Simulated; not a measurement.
# B3F: one candidate structure, part 2 of 3

Aim: relax B3F from this start, Cu3Au (L1_2) type (Pm-3m, No. 221), and see where it ends.

DFT PBE, scalar-relativistic, plane waves, PAW.

### 3 Coarse relaxation (candidate A)

Contents of input.yaml:

```yaml
crystal:
  lattice:
    - [3.0847598198, 0.0, 0.0]
    - [0.0, 3.0847598198, 0.0]
    - [0.0, 0.0, 3.0847598198]
  atoms:
    - { symbol: B, position: [0.0, 0.5, 0.5] }
    - { symbol: B, position: [0.5, 0.0, 0.5] }
    - { symbol: B, position: [0.5, 0.5, 0.0] }
    - { symbol: F, position: [0.0, 0.0, 0.0] }
basis:
  ecutwfc: 420
kpoints:
  mp_grid: { grid: [6, 6, 6] }
hamiltonian:
  xc: pbe
scf:
  occupations: { method: gaussian, width: 0.1 }
  lower_state_search: "off"
output:
  forces: true
  stress: true
  eigenvalues: true
relax:
  adjacent_minimum: "off"
  f_tol: 0.04
  max_steps: 70
  cell: { stress_tol: 0.4 }
```

On the command line:

```bash
> dft run input.yaml --threads 1 --pin off --max-ram 2560MiB --backend cpu --events-out ev --progress --plain --runs-dir out
```

The log of the run:

```text
Warning: RAYON_NUM_THREADS=1 ignored (pool sized by the plan → 1); use --threads N
Engine: dft, aarch64-unknown-linux-gnu
Pseudopotentials: kind: paw
Pseudopotential: B, paw, valence charge 3, recommended cutoff 420 eV (normal), B.paw
Pseudopotential: F, paw, valence charge 7, recommended cutoff 420 eV (normal), F.paw
Functional definition: PBE
  parameter kappa = 0.804
  parameter beta = 0.06672455060314922
  exchange = pbe_x(kappa = kappa, mu = beta*pi^2/3)
  correlation = pbe_c(beta = beta)
Crystal: 4 atoms, lattice volume = 29.354 Å³
Basis set: ecut = 420 eV, 587 PW (Γ), exchange–correlation on 48×48×48 points (8 copies of the dense FFT grid, shifted against one another)
Bands: 12, of which v1, the nominal top of the filled ones, is band 8 counted from 1 (7 counted from 0)
Symmetry: 48 space group operations
Space group: Pm-3m (ITA 221), of the structure as read, at distance tolerance 3.1e-5 Å
k-points: 20 of 216
Non-local potential: B, projectors of the file, l = 0: 2, l = 1: 2, l = 2: 1
Non-local potential: F, projectors of the file, l = 0: 2, l = 1: 2, l = 2: 1
PAW form: soft (Blöchl's): semilocal exchange-correlation on the pseudo side does not see the compensation charge
PAW one-centre angular grid: B, 110 points (default); XC on 64 Gauss nodes
PAW one-centre angular grid: F, 110 points (default); XC on 64 Gauss nodes
Initial density: superposition of atomic densities (neutral atoms: chi_scale 0, normalization atom), corrected by the library's trained network
Initial wavefunctions: pseudopotential atomic-orbital guess
Functional: x = pbe(κ = 0.804, μ = 0.2195149727645171), c = pbe(β = 0.06672455060314922)
SCF iter   1: F=—  HF=-1266.171579 eV  |F-HF|=—  |Δ(HF+E_count)|=         —  Δρ=1.33e-2  dr2=5.04e-2  ethr=1.77e-3  ⟨swp⟩=5.0  Hψ=1273  notcnv=0
preconditioner: auto → none  [metal: Δε(μ)=0.102 eV  Ē_g=11.690 eV  σ=0.100 eV  W_gap=0.43  n_scr=6 (ndim 8)  ℏωp=27.4 eV  f_vac=0.000  D(μ)=1.86/eV (n_scr^D=18)  sad-step TF]
SCF iter   2: F=—  HF=-1266.162750 eV  |F-HF|=—  |Δ(HF+E_count)|=   8.83e-3  Δρ=7.70e-3  dr2=2.15e-2  ethr=3.15e-4  ⟨swp⟩=1.1  Hψ=405  notcnv=0
SCF iter   3: F=—  HF=-1266.156918 eV  |F-HF|=—  |Δ(HF+E_count)|=   5.83e-3  Δρ=1.09e-3  dr2=1.83e-4  ethr=1.34e-4  ⟨swp⟩=2.1  Hψ=369  notcnv=0
SCF iter   4: F=—  HF=-1266.156924 eV  |F-HF|=—  |Δ(HF+E_count)|=   5.58e-6  Δρ=2.35e-4  dr2=1.04e-5  ethr=1.14e-6  ⟨swp⟩=2.8  Hψ=411  notcnv=0
SCF iter   5: F=—  HF=-1266.156937 eV  |F-HF|=—  |Δ(HF+E_count)|=   1.39e-5  Δρ=3.02e-5  dr2=1.75e-7  ethr=6.50e-8  ⟨swp⟩=2.1  Hψ=379  notcnv=0
SCF iter   6: F=-1266.156938 eV  HF=-1266.156938 eV  |F-HF|=1.93e-11  |Δ(HF+E_count)|=   5.30e-8  Δρ=1.86e-6  dr2=6.78e-10  ethr=6.25e-10  ⟨swp⟩=5.0  Hψ=1018  notcnv=0
SCF 1 converged in 6 iterations: F = -1266.156938 eV  dr2 = 6.78e-10
relax step   1: F+E_penalty+E_count = -1266.15693752 eV  Δ(F+E_penalty+E_count) = +0.000e0 eV  max|allowed force component| = 1.948e-30 eV/Å  Δτ_max = 0.0000 Å  P = +18.580 GPa  Ω = 29.354 Å³  (6 SCF iters, dr2 threshold 1.00e-7 eV, accepted)
Crystal: 4 atoms, lattice volume = 31.349 Å³
Basis set: ecut = 420 eV, 619 PW (Γ), exchange–correlation on 48×48×48 points (8 copies of the dense FFT grid, shifted against one another)
Initial density: handed on by an earlier stage of this run
Initial wavefunctions: those handed on with the density
iter 1 solved again at ethr=6.39e-4 eV; its pass at ethr=3.10e-3 eV (dr2=1.02e-1 eV) is discarded
SCF iter   1: F=—  HF=-1266.323687 eV  |F-HF|=—  |Δ(HF+E_count)|=         —  Δρ=1.38e-2  dr2=1.02e-1  ethr=6.39e-4  ⟨swp⟩=1.0  Hψ=1664  notcnv=0
preconditioner: auto → none  [insulator: Δε(μ)=0.201 eV  Ē_g=11.314 eV  σ=0.100 eV  W_gap=0.51  n_scr=6 (ndim 8)  ℏωp=26.5 eV  f_vac=0.000  D(μ)=1.36/eV (n_scr^D=6)  ε∞_Penn≈6.5]
SCF iter   2: F=—  HF=-1266.297688 eV  |F-HF|=—  |Δ(HF+E_count)|=   2.60e-2  Δρ=4.95e-3  dr2=1.43e-2  ethr=6.39e-4  ⟨swp⟩=1.9  Hψ=301  notcnv=0
SCF iter   3: F=—  HF=-1266.292946 eV  |F-HF|=—  |Δ(HF+E_count)|=   4.74e-3  Δρ=6.02e-4  dr2=1.04e-4  ethr=8.91e-5  ⟨swp⟩=1.8  Hψ=352  notcnv=0
SCF iter   4: F=—  HF=-1266.292921 eV  |F-HF|=—  |Δ(HF+E_count)|=   2.41e-5  Δρ=9.75e-5  dr2=1.23e-6  ethr=6.53e-7  ⟨swp⟩=2.2  Hψ=422  notcnv=0
iter 5 did not close the SCF: its close was put off for the readings that it lacked (scf_convergence_deferred on its scf_iter line)
SCF iter   5: F=-1266.292922 eV  HF=-1266.292922 eV  |F-HF|=2.97e-8  |Δ(HF+E_count)|=   2.07e-7  Δρ=2.03e-5  dr2=3.50e-8  ethr=7.66e-9  ⟨swp⟩=2.6  Hψ=397  notcnv=0
SCF iter   6: F=-1266.292922 eV  HF=-1266.292922 eV  |F-HF|=4.26e-10  |Δ(HF+E_count)|=   3.19e-8  Δρ=1.28e-6  dr2=5.35e-10  ethr=2.19e-10  ⟨swp⟩=1.4  Hψ=736  notcnv=0
SCF 2 converged in 6 iterations: F = -1266.292922 eV  dr2 = 5.35e-10
relax step   2: F+E_penalty+E_count = -1266.29292172 eV  Δ(F+E_penalty+E_count) = -1.360e-1 eV  max|allowed force component| = 1.183e-30 eV/Å  Δτ_max = 0.0000 Å  P = +5.016 GPa  Ω = 31.349 Å³  energy of the carried Pulay correction = -6.843e-3 eV  (6 SCF iters, dr2 threshold 4.00e-7 eV, accepted)
Crystal: 4 atoms, lattice volume = 32.158 Å³
iter 1 solved again at ethr=9.01e-5 eV; its pass at ethr=3.10e-3 eV (dr2=1.44e-2 eV) is discarded
SCF iter   1: F=—  HF=-1266.308430 eV  |F-HF|=—  |Δ(HF+E_count)|=         —  Δρ=5.23e-3  dr2=1.50e-2  ethr=9.01e-5  ⟨swp⟩=1.0  Hψ=1629  notcnv=0
preconditioner: auto → none  [metal: Δε(μ)=0.145 eV  Ē_g=11.033 eV  σ=0.100 eV  W_gap=0.50  n_scr=6 (ndim 8)  ℏωp=26.2 eV  f_vac=0.000  D(μ)=1.54/eV (n_scr^D=18)]
SCF iter   2: F=—  HF=-1266.304781 eV  |F-HF|=—  |Δ(HF+E_count)|=   3.65e-3  Δρ=1.91e-3  dr2=2.18e-3  ethr=9.01e-5  ⟨swp⟩=1.4  Hψ=274  notcnv=0
SCF iter   3: F=—  HF=-1266.304110 eV  |F-HF|=—  |Δ(HF+E_count)|=   6.71e-4  Δρ=2.32e-4  dr2=1.60e-5  ethr=1.37e-5  ⟨swp⟩=2.2  Hψ=330  notcnv=0
SCF iter   4: F=—  HF=-1266.304098 eV  |F-HF|=—  |Δ(HF+E_count)|=   1.19e-5  Δρ=3.68e-5  dr2=2.07e-7  ethr=1.00e-7  ⟨swp⟩=2.2  Hψ=369  notcnv=0
iter 5 did not close the SCF: its close was put off for the readings that it lacked (scf_convergence_deferred on its scf_iter line)
SCF iter   5: F=-1266.304098 eV  HF=-1266.304098 eV  |F-HF|=4.51e-9  |Δ(HF+E_count)|=   1.28e-8  Δρ=7.73e-6  dr2=5.19e-9  ethr=1.29e-9  ⟨swp⟩=2.3  Hψ=385  notcnv=0
SCF iter   6: F=-1266.304098 eV  HF=-1266.304098 eV  |F-HF|=1.40e-10  |Δ(HF+E_count)|=   4.88e-9  Δρ=7.27e-7  dr2=1.67e-10  ethr=3.24e-11  ⟨swp⟩=1.1  Hψ=734  notcnv=0
SCF 3 converged in 6 iterations: F = -1266.304098 eV  dr2 = 1.67e-10
relax step   3: F+E_penalty+E_count = -1266.30409821 eV  Δ(F+E_penalty+E_count) = -1.118e-2 eV  max|allowed force component| = 3.123e-31 eV/Å  Δτ_max = 0.0000 Å  P = +0.552 GPa  Ω = 32.158 Å³  energy of the carried Pulay correction = -9.489e-3 eV  (6 SCF iters, dr2 threshold 4.00e-7 eV, accepted)
Crystal: 4 atoms, lattice volume = 32.260 Å³
iter 1 solved again at ethr=1.48e-6 eV; its pass at ethr=3.10e-3 eV (dr2=2.37e-4 eV) is discarded
SCF iter   1: F=—  HF=-1266.304025 eV  |F-HF|=—  |Δ(HF+E_count)|=         —  Δρ=6.61e-4  dr2=2.39e-4  ethr=1.48e-6  ⟨swp⟩=1.0  Hψ=1422  notcnv=0
preconditioner: auto → none  [metal: Δε(μ)=0.104 eV  Ē_g=10.962 eV  σ=0.100 eV  W_gap=0.44  n_scr=6 (ndim 8)  ℏωp=26.2 eV  f_vac=0.000  D(μ)=1.69/eV (n_scr^D=18)]
SCF iter   2: F=—  HF=-1266.303961 eV  |F-HF|=—  |Δ(HF+E_count)|=   6.47e-5  Δρ=2.41e-4  dr2=3.43e-5  ethr=1.48e-6  ⟨swp⟩=1.3  Hψ=264  notcnv=0
iter 3 did not close the SCF: its close was put off for the readings that it lacked (scf_convergence_deferred on its scf_iter line)
SCF iter   3: F=-1266.303950 eV  HF=-1266.303950 eV  |F-HF|=2.52e-7  |Δ(HF+E_count)|=   1.06e-5  Δρ=3.16e-5  dr2=3.84e-7  ethr=2.15e-7  ⟨swp⟩=1.9  Hψ=294  notcnv=0
iter 4 did not close the SCF: its close was put off for the readings that it lacked (scf_convergence_deferred on its scf_iter line)
SCF iter   4: F=-1266.303950 eV  HF=-1266.303950 eV  |F-HF|=2.34e-9  |Δ(HF+E_count)|=   9.38e-8  Δρ=5.28e-6  dr2=4.22e-9  ethr=2.40e-9  ⟨swp⟩=2.3  Hψ=370  notcnv=0
iter 5 did not close the SCF: its close was put off for the readings that it lacked (scf_convergence_deferred on its scf_iter line)
SCF iter   5: F=-1266.303950 eV  HF=-1266.303950 eV  |F-HF|=3.41e-11  |Δ(HF+E_count)|=  3.48e-11  Δρ=1.05e-6  dr2=1.31e-10  ethr=2.64e-11  ⟨swp⟩=2.5  Hψ=392  notcnv=0
SCF iter   6: F=-1266.303950 eV  HF=-1266.303950 eV  |F-HF|=6.82e-13  |Δ(HF+E_count)|=  6.93e-11  Δρ=5.53e-8  dr2=1.54e-12  ethr=1.00e-12  ⟨swp⟩=1.0  Hψ=701  notcnv=0
SCF 4 converged in 6 iterations: F = -1266.303950 eV  dr2 = 1.54e-12
relax step   4: F+E_penalty+E_count = -1266.30394993 eV  Δ(F+E_penalty+E_count) = +1.483e-4 eV  max|allowed force component| = 2.761e-30 eV/Å  Δτ_max = 0.0000 Å  P = +0.021 GPa  Ω = 32.260 Å³  energy of the carried Pulay correction = -9.820e-3 eV  (6 SCF iters, dr2 threshold 4.00e-7 eV, accepted)
Initial wavefunctions: pseudopotential atomic-orbital guess (no wavefunctions were taken with the density)
iter 1 solved again at ethr=3.38e-7 eV; its pass at ethr=3.10e-3 eV (dr2=5.40e-5 eV) is discarded
SCF iter   1: F=—  HF=-1266.321334 eV  |F-HF|=—  |Δ(HF+E_count)|=         —  Δρ=1.13e-3  dr2=6.34e-5  ethr=3.38e-7  ⟨swp⟩=2.6  Hψ=1837  notcnv=0
preconditioner: auto → none  [metal: Δε(μ)=0.098 eV  Ē_g=10.955 eV  σ=0.100 eV  W_gap=0.43  n_scr=6 (ndim 8)  ℏωp=26.2 eV  f_vac=0.000  D(μ)=1.72/eV (n_scr^D=18)]
SCF iter   2: F=—  HF=-1266.321360 eV  |F-HF|=—  |Δ(HF+E_count)|=   2.62e-5  Δρ=4.60e-4  dr2=7.98e-6  ethr=3.38e-7  ⟨swp⟩=2.0  Hψ=367  notcnv=0
SCF iter   3: F=—  HF=-1266.321378 eV  |F-HF|=—  |Δ(HF+E_count)|=   1.81e-5  Δρ=8.14e-5  dr2=2.72e-7  ethr=4.99e-8  ⟨swp⟩=2.2  Hψ=364  notcnv=0
SCF iter   4: F=—  HF=-1266.321379 eV  |F-HF|=—  |Δ(HF+E_count)|=   1.10e-6  Δρ=4.99e-6  dr2=4.72e-9  ethr=1.70e-9  ⟨swp⟩=2.2  Hψ=373  notcnv=0
iter 5 did not close the SCF: its close was put off for the readings that it lacked (scf_convergence_deferred on its scf_iter line)
SCF iter   5: F=-1266.321379 eV  HF=-1266.321379 eV  |F-HF|=1.77e-11  |Δ(HF+E_count)|=   2.91e-9  Δρ=6.90e-7  dr2=1.13e-10  ethr=2.95e-11  ⟨swp⟩=2.7  Hψ=410  notcnv=0
SCF iter   6: F=-1266.321379 eV  HF=-1266.321379 eV  |F-HF|=2.27e-13  |Δ(HF+E_count)|=  1.36e-11  Δρ=2.97e-8  dr2=1.02e-13  ethr=1.00e-12  ⟨swp⟩=1.0  Hψ=721  notcnv=0
SCF 5 converged in 6 iterations: F = -1266.321379 eV  dr2 = 1.02e-13
relax step   5: F+E_penalty+E_count = -1266.32137925 eV  Δ(F+E_penalty+E_count) = -1.743e-2 eV  max|allowed force component| = 1.101e-30 eV/Å  Δτ_max = 0.0000 Å  P = +0.941 GPa  Ω = 32.260 Å³  stress off target by 9.41e-1 GPa  SCF on the basis re-selected at this cell (its energy is not comparable with the rows above)  (6 SCF iters)
basis re-selected at this cell: Δ(F+E_penalty+E_count) = -1.743e-2 eV, ΔP = +0.920 GPa vs the last step (what re-selecting the basis moved, of the pressure what is left beyond the Pulay correction that the steps carried, after the strain that the cell walked since its last selection, with what the two solves' SCF thresholds leave and, on support functions, any second-order correction that the steps lacked; it is no measure of the basis error at this ecutwfc). This SCF's stress stands 9.41e-1 GPa from its target on what of the cell is left free (relax.cell.stress_tol is 4.00e-1 GPa) and its largest allowed force component is 1.10e-30 eV/Å (relax.f_tol is 4.00e-2 eV/Å): not within both, so this SCF does not close the relaxation
Crystal: 4 atoms, lattice volume = 32.444 Å³
iter 1 solved again at ethr=4.44e-6 eV; its pass at ethr=3.10e-3 eV (dr2=7.10e-4 eV) is discarded
SCF iter   1: F=—  HF=-1266.321553 eV  |F-HF|=—  |Δ(HF+E_count)|=         —  Δρ=1.18e-3  dr2=7.56e-4  ethr=4.44e-6  ⟨swp⟩=1.0  Hψ=1435  notcnv=0
preconditioner: auto → none  [metal: Δε(μ)=0.108 eV  Ē_g=10.925 eV  σ=0.100 eV  W_gap=0.46  n_scr=6 (ndim 8)  ℏωp=26.1 eV  f_vac=0.000  D(μ)=1.71/eV (n_scr^D=18)]
SCF iter   2: F=—  HF=-1266.321377 eV  |F-HF|=—  |Δ(HF+E_count)|=   1.76e-4  Δρ=4.21e-4  dr2=1.07e-4  ethr=4.44e-6  ⟨swp⟩=1.4  Hψ=274  notcnv=0
SCF iter   3: F=—  HF=-1266.321333 eV  |F-HF|=—  |Δ(HF+E_count)|=   4.33e-5  Δρ=5.60e-5  dr2=1.18e-6  ethr=6.67e-7  ⟨swp⟩=1.9  Hψ=289  notcnv=0
iter 4 did not close the SCF: its close was put off for the readings that it lacked (scf_convergence_deferred on its scf_iter line)
SCF iter   4: F=-1266.321333 eV  HF=-1266.321333 eV  |F-HF|=3.24e-9  |Δ(HF+E_count)|=   2.80e-7  Δρ=8.18e-6  dr2=9.53e-9  ethr=7.36e-9  ⟨swp⟩=2.5  Hψ=381  notcnv=0
iter 5 did not close the SCF: its close was put off for the readings that it lacked (scf_convergence_deferred on its scf_iter line)
SCF iter   5: F=-1266.321333 eV  HF=-1266.321333 eV  |F-HF|=1.66e-10  |Δ(HF+E_count)|=  9.91e-10  Δρ=1.79e-6  dr2=3.26e-10  ethr=5.96e-11  ⟨swp⟩=2.6  Hψ=391  notcnv=0
SCF iter   6: F=-1266.321333 eV  HF=-1266.321333 eV  |F-HF|=1.14e-12  |Δ(HF+E_count)|=  2.22e-10  Δρ=8.03e-8  dr2=1.67e-12  ethr=2.04e-12  ⟨swp⟩=1.1  Hψ=720  notcnv=0
SCF 6 converged in 6 iterations: F = -1266.321333 eV  dr2 = 1.67e-12
relax step   6: F+E_penalty+E_count = -1266.32133318 eV  Δ(F+E_penalty+E_count) = +4.607e-5 eV  max|allowed force component| = 2.712e-31 eV/Å  Δτ_max = 0.0000 Å  P = +0.078 GPa  Ω = 32.444 Å³  energy of the carried Pulay correction = -6.258e-4 eV  (6 SCF iters, dr2 threshold 4.00e-7 eV, accepted)
iter 1 solved again at ethr=1.95e-8 eV; its pass at ethr=3.10e-3 eV (dr2=3.11e-6 eV) is discarded
SCF iter   1: F=—  HF=-1266.322146 eV  |F-HF|=—  |Δ(HF+E_count)|=         —  Δρ=6.22e-5  dr2=1.83e-7  ethr=1.95e-8  ⟨swp⟩=3.1  Hψ=1988  notcnv=0
preconditioner: auto → none  [metal: Δε(μ)=0.098 eV  Ē_g=10.913 eV  σ=0.100 eV  W_gap=0.43  n_scr=6 (ndim 8)  ℏωp=26.1 eV  f_vac=0.000  D(μ)=1.76/eV (n_scr^D=18)]
SCF iter   2: F=—  HF=-1266.322139 eV  |F-HF|=—  |Δ(HF+E_count)|=   7.62e-6  Δρ=2.60e-5  dr2=2.57e-8  ethr=1.14e-9  ⟨swp⟩=2.0  Hψ=368  notcnv=0
iter 3 did not close the SCF: its close was put off for the readings that it lacked (scf_convergence_deferred on its scf_iter line)
SCF iter   3: F=-1266.322139 eV  HF=-1266.322139 eV  |F-HF|=2.01e-9  |Δ(HF+E_count)|=   4.68e-8  Δρ=4.29e-6  dr2=7.27e-10  ethr=1.60e-10  ⟨swp⟩=2.2  Hψ=366  notcnv=0
iter 4 did not close the SCF: its close was put off for the readings that it lacked (scf_convergence_deferred on its scf_iter line)
SCF iter   4: F=-1266.322139 eV  HF=-1266.322139 eV  |F-HF|=1.14e-12  |Δ(HF+E_count)|=   2.12e-9  Δρ=3.10e-7  dr2=1.96e-11  ethr=4.55e-12  ⟨swp⟩=2.0  Hψ=385  notcnv=0
iter 5 did not close the SCF: its close was put off for the readings that it lacked (scf_convergence_deferred on its scf_iter line)
SCF iter   5: F=-1266.322139 eV  HF=-1266.322139 eV  |F-HF|=4.55e-13  |Δ(HF+E_count)|=  9.32e-12  Δρ=3.99e-8  dr2=3.96e-13  ethr=1.00e-12  ⟨swp⟩=1.0  Hψ=240  notcnv=0
iter 6 did not close the SCF: its close was put off for the readings that it lacked (scf_convergence_deferred on its scf_iter line)
SCF iter   6: F=-1266.322139 eV  HF=-1266.322139 eV  |F-HF|=4.55e-13  |Δ(HF+E_count)|=  4.55e-13  Δρ=2.72e-9  dr2=1.86e-15  ethr=1.00e-12  ⟨swp⟩=1.0  Hψ=240  notcnv=0
SCF iter   7: F=-1266.322139 eV  HF=-1266.322139 eV  |F-HF|=0.00e0  |Δ(HF+E_count)|=  2.27e-13  Δρ=6.65e-10  dr2=1.81e-16  ethr=1.00e-12  ⟨swp⟩=1.0  Hψ=560  notcnv=0
SCF 7 converged in 7 iterations: F = -1266.322139 eV  dr2 = 1.81e-16
relax step   7: F+E_penalty+E_count = -1266.32213883 eV  Δ(F+E_penalty+E_count) = -8.057e-4 eV  max|allowed force component| = 4.026e-31 eV/Å  Δτ_max = 0.0000 Å  P = +0.095 GPa  Ω = 32.444 Å³  stress off target by 9.46e-2 GPa  SCF on the basis re-selected at this cell (its energy is not comparable with the rows above)  (7 SCF iters)
basis re-selected at this cell: Δ(F+E_penalty+E_count) = -8.057e-4 eV, ΔP = +0.016 GPa vs the last step (what re-selecting the basis moved, of the pressure what is left beyond the Pulay correction that the steps carried, after the strain that the cell walked since its last selection, with what the two solves' SCF thresholds leave and, on support functions, any second-order correction that the steps lacked; it is no measure of the basis error at this ecutwfc). This SCF's stress stands 9.46e-2 GPa from its target on what of the cell is left free (relax.cell.stress_tol is 4.00e-1 GPa) and its largest allowed force component is 4.03e-31 eV/Å (relax.f_tol is 4.00e-2 eV/Å): within both
SCF converged after 7 iterations
Free energy (F): -1266.322139 eV
Harris-Foulkes:  -1266.322139 eV  (|F-HF|=0.00e0)
Internal energy: -1266.313361 eV  (E = F + TS)
E sigma→0 (E₀):  -1266.317750 eV
Entropy (-TS):   -0.008777 eV (-2.194 meV/atom)
Fermi energy:    8.282294 eV
--- Per-component energies (eV) ---
  E_band       = 10.834007
  E_kinetic    = 326.779684
  E_local      = -610.043790  (includes V_loc(G=0)·N_el)
  E_nonlocal   = 114.150490
  E_hartree    = 229.995075
  E_xc         = -168.833674
  E_vxc        = -207.348714  (∫ρ·V_xc dr)
  E_paw        = -434.885954  (= ΣΔE_a)
  E_vpaw       = -72.695840  (= ΣTr[D̂ρ^β])
  E_aug_tail   = 0.002028  (compensation charges beyond the density's cutoff)
  E_ewald      = -723.477219
  E_smearing   = -0.008777  (= −TS)
  E_closure    = -0.000000  (closes the sum)
  Σ components = -1266.322139   (vs F -1266.322139, Δ=0.00e0)
--- Forces (eV/Å), atoms counted from 1 ---
  atom   1  B     -0.00000000    -0.00000000    -0.00000000
  atom   2  B      0.00000000     0.00000000    -0.00000000
  atom   3  B     -0.00000000    -0.00000000     0.00000000
  atom   4  F     -0.00000000    -0.00000000    -0.00000000
  max |Σ_I F_I| component: 3.62e-31 eV/Å
--- Stress (GPa, compression-positive) ---
        0.094581      -0.000000      -0.000000
       -0.000000       0.094581       0.000000
       -0.000000       0.000000       0.094581
  P = ⅓ Tr σ = 0.0946 GPa (0.946 kbar)
--- Band table (eV; the first three rows and the last of 20) ---
  k-point 0: bands = ["-16.2221", "-2.7789", "1.5734", "1.5734", "1.5734", "8.1686", "8.1686", "8.1686", "8.7853", "8.7853", "14.2351", "14.2351"]
  k-point 1: bands = ["-16.1715", "-2.8989", "1.3827", "1.7577", "1.7577", "6.7206", "8.0990", "8.0990", "9.0148", "10.5878", "13.5880", "13.6280"]
  k-point 2: bands = ["-16.0674", "-3.2045", "1.2696", "2.1839", "2.1839", "5.3056", "7.8325", "7.8325", "9.6925", "12.2122", "12.6884", "12.6884"]
  k-point 19: bands = ["-15.6806", "0.1519", "0.1519", "0.1519", "2.0539", "4.2939", "4.2939", "4.2939", "9.5880", "9.5880", "9.5880", "19.0001"]
--- Relaxed structure (5 steps of the walk, 5 accepted, 2 SCFs on fresh bases) ---
  F+E_penalty+E_count = -1266.32213883 eV   max|allowed force component| = 4.026e-31 eV/Å   (the final SCF, on the basis selected at the relaxed cell)
  cell:  # Å, volume = 32.4435 Å³
    - [3.1894028104110634, -1.7654357823549661e-34, -4.81482486096809e-35]
    - [-4.814824860968088e-35, 3.1894028104110634, 1.2839532962581572e-34]
    - [-9.46915555990391e-34, 1.2839532962581572e-34, 3.1894028104110634]
  atoms:
    - { symbol: B, position: [-6.503511270233079e-37, 0.5, 0.5] }
    - { symbol: B, position: [0.5, 4.674398725481327e-36, 0.5] }
    - { symbol: B, position: [0.5, 0.5, -6.828686833745616e-36] }
    - { symbol: F, position: [-4.2272823256519685e-35, -2.31687589001874e-36, 4.877633452675368e-36] }
```

It took 8.1 s on 1 thread of Arm Neoverse N1, shared host; peak memory 0.27 GiB.

The steps of the relaxation:

```csv
step,energy from step 1 (eV/cell),largest force component (eV/Å),pressure (GPa),volume (Å³)
1,0.0000,0.0000,18.58,29.35
2,-0.1360,0.0000,5.02,31.35
3,-0.1472,0.0000,0.55,32.16
4,-0.1470,0.0000,0.02,32.26
5,-0.1644,0.0000,0.94,32.26
6,-0.1644,0.0000,0.08,32.44
7,-0.1652,0.0000,0.09,32.44
```

Step 1 is the start. Steps 5, 7 each repeat the geometry before them on a plane-wave basis chosen anew, so the energy can jump there without any move.

|  | before | after | change |
| --- | --- | --- | --- |
| a (Å) | 3.085 | 3.189 | +3.4 % |
| b (Å) | 3.085 | 3.189 | +3.4 % |
| c (Å) | 3.085 | 3.189 | +3.4 % |
| volume (Å³/atom) | 7.34 | 8.11 | +10.5 % |
| shortest distance (Å) | 2.181 | 2.255 | +3.4 % |
| space group (0.01 Å) | Pm-3m | Pm-3m | same |


The run keeps the 48 symmetry operations of the start, so it could not have lowered the symmetry.

(Continued in part 3 of 3.)
